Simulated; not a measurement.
# Ge (ordered beta-tin type): the structure under pressure, part 2 of 4

Aim: for Ge (ordered beta-tin type), follow the structure under pressure.

DFT LDA, scalar-relativistic, plane waves, PAW.

### 3 Cell and atoms relaxed at 8 GPa

It takes the final geometry of step 2.

Input file input.yaml:

```yaml
crystal:
  lattice:
    - [-2.4976358281, 2.4976358281, 1.3739598194]
    - [2.4976358281, -2.4976358281, 1.3739598194]
    - [2.4976358281, 2.4976358281, -1.3739598194]
  atoms:
    - { symbol: Ge, position: [0.0, 0.0, 0.0] }
    - { symbol: Ge, position: [0.75, 0.25, 0.5] }
scf:
  occupations: { method: gaussian, width: 0.1 }
output:
  forces: true
  stress: true
  eigenvalues: true
hamiltonian:
  xc: lda
basis:
  ecutwfc: 500
kpoints:
  mp_grid: { grid: [18, 18, 18] }
relax:
  f_tol: 0.003
  max_steps: 60
  cell: { stress_tol: 0.02, p_target: 8 }
```

Launch:

```console
dft run input.yaml --threads 1 --pin off --max-ram 4096MiB --backend cpu --events-out ev --progress --plain --runs-dir out
```

The program printed:

```text
Warning: RAYON_NUM_THREADS=1 ignored (pool sized by the plan → 1); use --threads N
Engine: dft, x86_64-unknown-linux-gnu
Pseudopotentials: kind: paw
Pseudopotential: Ge, paw, valence charge 14, recommended cutoff 420 eV (normal), Ge.paw
Functional definition: SPW92
  exchange = slater_x
  correlation = pw_c
Crystal: 2 atoms, lattice volume = 34.284 Å³
Basis set: ecut = 500 eV, 861 PW (Γ)
Bands: 18, of which v1, the nominal top of the filled ones, is band 14 counted from 1 (13 counted from 0)
Symmetry: 16 space group operations
Space group: I41/amd (ITA 141), of the structure as read, at distance tolerance 3.2e-5 Å
k-points: 480 of 5832
Non-local potential: Ge, projectors of the file, l = 0: 2, l = 1: 2, l = 2: 3, l = 3: 1
PAW form: soft (Blöchl's): semilocal exchange-correlation on the pseudo side does not see the compensation charge
PAW frozen core: Ge, regenerated for the run's functional, and the local potential with it (the file was generated under x = pbe(κ = 0.804, μ = 0.2195149727645171), c = pbe(β = 0.06672455060314922))
PAW one-centre angular grid: Ge, 590 points (default); XC on 64 Gauss nodes
Initial density: superposition of atomic densities (neutral atoms: chi_scale 0, normalization atom), corrected by the library's trained network
Initial wavefunctions: pseudopotential atomic-orbital guess
Functional: x = slater, c = lda
SCF iter   1: F=—  HF=-8431.066593 eV  |F-HF|=—  |Δ(HF+E_count)|=         —  Δρ=5.67e-3  dr2=4.67e-3  ethr=1.77e-3  ⟨swp⟩=5.2  Hψ=35831  notcnv=0
preconditioner: auto → Kerker (q_TF=auto, 2.638 Å⁻¹)  [metal: Δε(μ)=0.017 eV  Ē_g=23.934 eV  σ=0.100 eV  W_gap=0.09  n_scr=16 (ndim 8)  ℏωp=33.6 eV  f_vac=0.000  D(μ)=0.67/eV (n_scr^D=4)]
SCF iter   2: F=—  HF=-8431.064074 eV  |F-HF|=—  |Δ(HF+E_count)|=   2.52e-3  Δρ=3.01e-3  dr2=2.09e-3  ethr=1.67e-5  ⟨swp⟩=2.0  Hψ=18931  notcnv=0
SCF iter   3: F=—  HF=-8431.063520 eV  |F-HF|=—  |Δ(HF+E_count)|=   5.55e-4  Δρ=1.31e-3  dr2=4.44e-4  ethr=7.47e-6  ⟨swp⟩=1.0  Hψ=8559  notcnv=0
SCF iter   4: F=—  HF=-8431.063333 eV  |F-HF|=—  |Δ(HF+E_count)|=   1.87e-4  Δρ=2.32e-4  dr2=1.19e-5  ethr=1.59e-6  ⟨swp⟩=2.8  Hψ=14725  notcnv=0
SCF iter   5: F=—  HF=-8431.063328 eV  |F-HF|=—  |Δ(HF+E_count)|=   4.86e-6  Δρ=3.54e-5  dr2=3.05e-7  ethr=4.25e-8  ⟨swp⟩=2.0  Hψ=15262  notcnv=0
SCF iter   6: F=-8431.063328 eV  HF=-8431.063328 eV  |F-HF|=5.44e-9  |Δ(HF+E_count)|=   2.76e-8  Δρ=7.88e-6  dr2=1.31e-8  ethr=3.57e-10  ⟨swp⟩=5.0  Hψ=30808  notcnv=0
SCF 1 converged in 6 iterations: F = -8431.063328 eV  dr2 = 1.31e-8
relax step   1: F+E_penalty+E_count = -8431.06332784 eV  Δ(F+E_penalty+E_count) = +0.000e0 eV  max|allowed force component| = 6.939e-18 eV/Å  Δτ_max = 0.0000 Å  P = +3.999 GPa  Ω = 34.284 Å³  (6 SCF iters, dr2 threshold 1.00e-7 eV, accepted)
Crystal: 2 atoms, lattice volume = 32.653 Å³
Basis set: ecut = 500 eV, 821 PW (Γ)
Initial density: handed on by an earlier stage of this run
Initial wavefunctions: those handed on with the density
iter 1 solved again at ethr=2.02e-6 eV; its pass at ethr=3.10e-3 eV (dr2=5.66e-4 eV) is discarded
SCF iter   1: F=—  HF=-8430.995933 eV  |F-HF|=—  |Δ(HF+E_count)|=         —  Δρ=1.75e-3  dr2=5.76e-4  ethr=2.02e-6  ⟨swp⟩=1.0  Hψ=46557  notcnv=0
preconditioner: auto → none  [metal: Δε(μ)=0.016 eV  Ē_g=24.199 eV  σ=0.100 eV  W_gap=0.09  n_scr=8 (ndim 8)  ℏωp=34.4 eV  f_vac=0.000  D(μ)=0.67/eV (n_scr^D=4)]
SCF iter   2: F=—  HF=-8430.995976 eV  |F-HF|=—  |Δ(HF+E_count)|=   4.31e-5  Δρ=8.84e-4  dr2=1.35e-4  ethr=2.02e-6  ⟨swp⟩=1.0  Hψ=8640  notcnv=0
SCF iter   3: F=—  HF=-8430.996006 eV  |F-HF|=—  |Δ(HF+E_count)|=   2.95e-5  Δρ=5.51e-5  dr2=7.32e-7  ethr=4.82e-7  ⟨swp⟩=2.0  Hψ=14617  notcnv=0
SCF iter   4: F=-8430.996003 eV  HF=-8430.996004 eV  |F-HF|=2.92e-8  |Δ(HF+E_count)|=   2.14e-6  Δρ=3.02e-5  dr2=1.21e-7  ethr=7.14e-10  ⟨swp⟩=5.0  Hψ=38887  notcnv=0
SCF 2 converged in 4 iterations: F = -8430.996003 eV  dr2 = 1.21e-7
relax step   2: F+E_penalty+E_count = -8430.99600350 eV  Δ(F+E_penalty+E_count) = +6.732e-2 eV  max|allowed force component| = 1.388e-17 eV/Å  Δτ_max = 0.0000 Å  P = +9.487 GPa  Ω = 32.653 Å³  energy of the carried Pulay correction = +3.035e-4 eV  (4 SCF iters, dr2 threshold 2.00e-7 eV, accepted)
Crystal: 2 atoms, lattice volume = 33.086 Å³
iter 1 solved again at ethr=5.15e-7 eV; its pass at ethr=3.10e-3 eV (dr2=1.44e-4 eV) is discarded
SCF iter   1: F=—  HF=-8431.019521 eV  |F-HF|=—  |Δ(HF+E_count)|=         —  Δρ=4.76e-4  dr2=4.79e-5  ethr=5.15e-7  ⟨swp⟩=2.0  Hψ=46150  notcnv=0
preconditioner: auto → Kerker (q_TF=auto, 2.653 Å⁻¹)  [metal: Δε(μ)=0.011 eV  Ē_g=24.147 eV  σ=0.100 eV  W_gap=0.06  n_scr=16 (ndim 8)  ℏωp=34.2 eV  f_vac=0.000  D(μ)=0.66/eV (n_scr^D=4)]
SCF iter   2: F=—  HF=-8431.019523 eV  |F-HF|=—  |Δ(HF+E_count)|=   1.56e-6  Δρ=3.12e-4  dr2=2.12e-5  ethr=1.71e-7  ⟨swp⟩=1.0  Hψ=8640  notcnv=0
SCF iter   3: F=—  HF=-8431.019523 eV  |F-HF|=—  |Δ(HF+E_count)|=   2.37e-7  Δρ=2.82e-5  dr2=2.84e-7  ethr=7.57e-8  ⟨swp⟩=2.0  Hψ=15333  notcnv=0
SCF iter   4: F=-8431.019523 eV  HF=-8431.019523 eV  |F-HF|=1.01e-7  |Δ(HF+E_count)|=   1.36e-8  Δρ=1.22e-5  dr2=5.23e-8  ethr=7.14e-10  ⟨swp⟩=4.0  Hψ=25904  notcnv=0
SCF 3 converged in 4 iterations: F = -8431.019523 eV  dr2 = 5.23e-8
relax step   3: F+E_penalty+E_count = -8431.01952270 eV  Δ(F+E_penalty+E_count) = -2.352e-2 eV  max|allowed force component| = 1.388e-17 eV/Å  Δτ_max = 0.0000 Å  P = +7.890 GPa  Ω = 33.086 Å³  energy of the carried Pulay correction = +2.215e-4 eV  (4 SCF iters, dr2 threshold 2.00e-7 eV, accepted)
Crystal: 2 atoms, lattice volume = 33.061 Å³
iter 1 solved again at ethr=3.74e-9 eV; its pass at ethr=3.10e-3 eV (dr2=1.05e-6 eV) is discarded
SCF iter   1: F=—  HF=-8431.018306 eV  |F-HF|=—  |Δ(HF+E_count)|=         —  Δρ=5.36e-5  dr2=8.12e-7  ethr=3.74e-9  ⟨swp⟩=2.0  Hψ=45331  notcnv=0
preconditioner: auto → Kerker (q_TF=auto, 2.654 Å⁻¹)  [metal: Δε(μ)=0.011 eV  Ē_g=24.145 eV  σ=0.100 eV  W_gap=0.06  n_scr=16 (ndim 8)  ℏωp=34.2 eV  f_vac=0.000  D(μ)=0.66/eV (n_scr^D=4)]
SCF iter   2: F=—  HF=-8431.018306 eV  |F-HF|=—  |Δ(HF+E_count)|=   1.55e-7  Δρ=3.45e-5  dr2=3.29e-7  ethr=2.90e-9  ⟨swp⟩=2.0  Hψ=14451  notcnv=0
SCF iter   3: F=-8431.018306 eV  HF=-8431.018306 eV  |F-HF|=4.07e-8  |Δ(HF+E_count)|=   6.49e-8  Δρ=9.65e-6  dr2=2.81e-8  ethr=2.63e-10  ⟨swp⟩=2.0  Hψ=32832  notcnv=0
SCF 4 converged in 3 iterations: F = -8431.018306 eV  dr2 = 2.81e-8
relax step   4: F+E_penalty+E_count = -8431.01830613 eV  Δ(F+E_penalty+E_count) = +1.217e-3 eV  max|allowed force component| = 6.939e-18 eV/Å  Δτ_max = 0.0000 Å  P = +7.981 GPa  Ω = 33.061 Å³  energy of the carried Pulay correction = +2.261e-4 eV  (3 SCF iters, dr2 threshold 7.37e-8 eV, accepted)
Crystal: 2 atoms, lattice volume = 33.056 Å³
iter 1 solved again at ethr=4.32e-9 eV; its pass at ethr=3.10e-3 eV (dr2=1.21e-6 eV) is discarded
SCF iter   1: F=—  HF=-8431.018080 eV  |F-HF|=—  |Δ(HF+E_count)|=         —  Δρ=6.28e-5  dr2=1.38e-6  ethr=4.32e-9  ⟨swp⟩=2.0  Hψ=45338  notcnv=0
preconditioner: auto → Kerker (q_TF=auto, 2.654 Å⁻¹)  [metal: Δε(μ)=0.011 eV  Ē_g=24.146 eV  σ=0.100 eV  W_gap=0.06  n_scr=16 (ndim 8)  ℏωp=34.2 eV  f_vac=0.000  D(μ)=0.66/eV (n_scr^D=4)]
SCF iter   2: F=—  HF=-8431.018080 eV  |F-HF|=—  |Δ(HF+E_count)|=   3.10e-7  Δρ=4.06e-5  dr2=5.88e-7  ethr=4.32e-9  ⟨swp⟩=1.0  Hψ=8640  notcnv=0
SCF iter   3: F=—  HF=-8431.018080 eV  |F-HF|=—  |Δ(HF+E_count)|=   1.90e-7  Δρ=1.06e-5  dr2=2.61e-8  ethr=2.10e-9  ⟨swp⟩=2.9  Hψ=15473  notcnv=0
SCF iter   4: F=-8431.018080 eV  HF=-8431.018080 eV  |F-HF|=2.58e-10  |Δ(HF+E_count)|=   3.73e-8  Δρ=2.75e-6  dr2=1.48e-9  ethr=2.92e-11  ⟨swp⟩=4.0  Hψ=30785  notcnv=0
SCF 5 converged in 4 iterations: F = -8431.018080 eV  dr2 = 1.48e-9
relax step   5: F+E_penalty+E_count = -8431.01807962 eV  Δ(F+E_penalty+E_count) = +2.265e-4 eV  max|allowed force component| = 1.388e-17 eV/Å  Δτ_max = 0.0000 Å  P = +8.000 GPa  Ω = 33.056 Å³  energy of the carried Pulay correction = +2.270e-4 eV  (4 SCF iters, dr2 threshold 8.19e-9 eV, accepted)
Initial wavefunctions: pseudopotential atomic-orbital guess (no wavefunctions were taken with the density)
iter 1 solved again at ethr=1.16e-7 eV; its pass at ethr=3.10e-3 eV (dr2=3.25e-5 eV) is discarded
SCF iter   1: F=—  HF=-8431.017877 eV  |F-HF|=—  |Δ(HF+E_count)|=         —  Δρ=2.78e-5  dr2=3.58e-8  ethr=1.16e-7  ⟨swp⟩=3.0  Hψ=57267  notcnv=0
SCF iter   2: F=—  HF=-8431.017877 eV  |F-HF|=—  |Δ(HF+E_count)|=   6.16e-8  Δρ=1.90e-5  dr2=3.36e-8  ethr=1.28e-10  ⟨swp⟩=2.0  Hψ=14992  notcnv=0
SCF iter   3: F=—  HF=-8431.017877 eV  |F-HF|=—  |Δ(HF+E_count)|=   9.87e-9  Δρ=5.78e-6  dr2=4.37e-9  ethr=1.20e-10  ⟨swp⟩=2.0  Hψ=15081  notcnv=0
SCF iter   4: F=—  HF=-8431.017877 eV  |F-HF|=—  |Δ(HF+E_count)|=   3.23e-9  Δρ=1.13e-6  dr2=3.25e-10  ethr=1.56e-11  ⟨swp⟩=2.0  Hψ=13440  notcnv=0
SCF iter   5: F=—  HF=-8431.017877 eV  |F-HF|=—  |Δ(HF+E_count)|=  1.02e-10  Δρ=1.84e-7  dr2=6.68e-12  ethr=1.16e-12  ⟨swp⟩=2.0  Hψ=15367  notcnv=0
SCF iter   6: F=-8431.017877 eV  HF=-8431.017877 eV  |F-HF|=1.82e-12  |Δ(HF+E_count)|=  3.64e-12  Δρ=4.18e-8  dr2=6.07e-13  ethr=1.00e-12  ⟨swp⟩=4.0  Hψ=30824  notcnv=0
SCF 6 converged in 6 iterations: F = -8431.017877 eV  dr2 = 6.07e-13
relax step   6: F+E_penalty+E_count = -8431.01787743 eV  Δ(F+E_penalty+E_count) = +2.022e-4 eV  max|allowed force component| = 2.776e-17 eV/Å  Δτ_max = 0.0000 Å  P = +7.992 GPa  Ω = 33.056 Å³  stress off target by 8.20e-3 GPa  SCF on the basis re-selected at this cell (its energy is not comparable with the rows above)  (6 SCF iters)
basis re-selected at this cell: Δ(F+E_penalty+E_count) = +2.022e-4 eV, ΔP = -0.007 GPa vs the last step (what re-selecting the basis moved, of the pressure what is left beyond the Pulay correction that the steps carried, after the strain that the cell walked since its last selection, with what the two solves' SCF thresholds leave and, on support functions, any second-order correction that the steps lacked; it is no measure of the basis error at this ecutwfc). This SCF's stress stands 8.20e-3 GPa from its target on what of the cell is left free (relax.cell.stress_tol is 2.00e-2 GPa) and its largest allowed force component is 2.78e-17 eV/Å (relax.f_tol is 3.00e-3 eV/Å): within both
SCF converged after 6 iterations
Free energy (F): -8431.017877 eV
Harris-Foulkes:  -8431.017877 eV  (|F-HF|=1.82e-12)
Internal energy: -8431.014571 eV  (E = F + TS)
E sigma→0 (E₀):  -8431.016224 eV
Entropy (-TS):   -0.003306 eV (-1.653 meV/atom)
Fermi energy:    12.720534 eV
--- Per-component energies (eV) ---
  E_band       = -185.953438
  E_kinetic    = 226.874414
  E_local      = -4114.656472  (includes V_loc(G=0)·N_el)
  E_nonlocal   = 841.025944
  E_hartree    = 1811.344518
  E_xc         = -152.936515
  E_vxc        = -133.425714  (∫ρ·V_xc dr)
  E_paw        = -3879.636115  (= ΣΔE_a)
  E_vpaw       = -628.460730  (= ΣTr[D̂ρ^β])
  E_aug_tail   = 0.000035  (compensation charges beyond the density's cutoff)
  E_ewald      = -3166.847032
  E_core_change = 3.816652  (= ΣΔE_core)
  E_smearing   = -0.003306  (= −TS)
  E_closure    = 0.000000  (closes the sum)
  Σ components = -8431.017877   (vs F -8431.017877, Δ=0.00e0)
--- Forces (eV/Å), atoms counted from 1 ---
  atom   1  Ge    -0.00000000     0.00000000    -0.00000000
  atom   2  Ge     0.00000000     0.00000000     0.00000000
  max |Σ_I F_I| component: 5.55e-17 eV/Å
--- Stress (GPa, compression-positive) ---
        7.991795       0.000000       0.000000
        0.000000       7.991795      -0.000000
        0.000000      -0.000000       7.993648
  P = ⅓ Tr σ = 7.9924 GPa (79.924 kbar)
--- Band table (eV; the first three rows and the last of 480) ---
  k-point 0: bands = ["-12.2739", "-12.1956", "-12.1767", "-12.1555", "-12.0187", "-12.0187", "-12.0094", "-12.0094", "-11.9220", "-11.8333", "-1.6453", "9.0798", "10.0954", "10.0954", "15.8689", "21.1333", "21.1333", "21.4647"]
  k-point 1: bands = ["-12.2717", "-12.1962", "-12.1745", "-12.1570", "-12.0197", "-12.0173", "-12.0087", "-12.0085", "-11.9234", "-11.8358", "-1.6077", "8.4897", "10.1371", "10.5871", "16.0719", "20.5247", "20.9206", "21.6444"]
  k-point 2: bands = ["-12.2650", "-12.1979", "-12.1681", "-12.1612", "-12.0229", "-12.0135", "-12.0066", "-12.0059", "-11.9277", "-11.8429", "-1.4948", "7.5364", "10.2618", "11.2587", "16.6667", "19.6075", "20.3665", "21.5165"]
  k-point 479: bands = ["-12.2070", "-12.2070", "-12.0492", "-12.0492", "-12.0236", "-12.0236", "-12.0149", "-12.0149", "-12.0043", "-12.0043", "3.4684", "3.4684", "6.0608", "6.0608", "19.0426", "19.0426", "25.1569", "25.1569"]
--- Relaxed structure (5 steps of the walk, 5 accepted, 1 SCFs on fresh bases) ---
  F+E_penalty+E_count = -8431.01787743 eV   max|allowed force component| = 2.776e-17 eV/Å   (the final SCF, on the basis selected at the relaxed cell)
  cell:  # Å, volume = 33.0564 Å³
    - [-2.468481185629572, 2.468481185629572, 1.3562394851991662]
    - [2.468481185629572, -2.468481185629572, 1.3562394851991662]
    - [2.468481185629572, 2.468481185629572, -1.3562394851991662]
  atoms:
    - { symbol: Ge, position: [-5.629707500427145e-71, 9.601113375690474e-37, 9.601113375690474e-37] }
    - { symbol: Ge, position: [0.75, 0.25, 0.49999999999999994] }
```

Wall time 2.1 min (1 thread of Intel Xeon Platinum 8488C (Sapphire Rapids), shared host); peak memory 0.66 GiB.

The steps of the relaxation:

| step | E - E(step 1) (eV/cell) | largest force component (eV/Å) | pressure (GPa) | volume (Å³) |
| --- | --- | --- | --- | --- |
| 1 | 0.0000 | 0.0000 | 4.00 | 34.28 |
| 2 | 0.0673 | 0.0000 | 9.49 | 32.65 |
| 3 | 0.0438 | 0.0000 | 7.89 | 33.09 |
| 4 | 0.0450 | 0.0000 | 7.98 | 33.06 |
| 5 | 0.0452 | 0.0000 | 8.00 | 33.06 |
| 6 | 0.0455 | 0.0000 | 7.99 | 33.06 |

Step 1 is the start. Step 6 repeats the geometry before it on a plane-wave basis chosen anew for that cell, so its energy need not be comparable with the rows above.

Lengths and angles in the start's conventional setting:

«Before» is this run's own start.

|  | before | after | change |
| --- | --- | --- | --- |
| a (Å) | 4.995 | 4.937 | -1.2 % |
| b (Å) | 4.995 | 4.937 | -1.2 % |
| c (Å) | 2.748 | 2.712 | -1.3 % |
| volume (Å³/atom) | 17.14 | 16.53 | -3.6 % |
| shortest distance (Å) | 2.590 | 2.560 | -1.2 % |
| space group (0.01 Å) | I4_1/amd | I4_1/amd | same |

The run keeps the 16 symmetry operations of the start, so it could not have lowered the symmetry.

(Continued in part 3 of 4.)
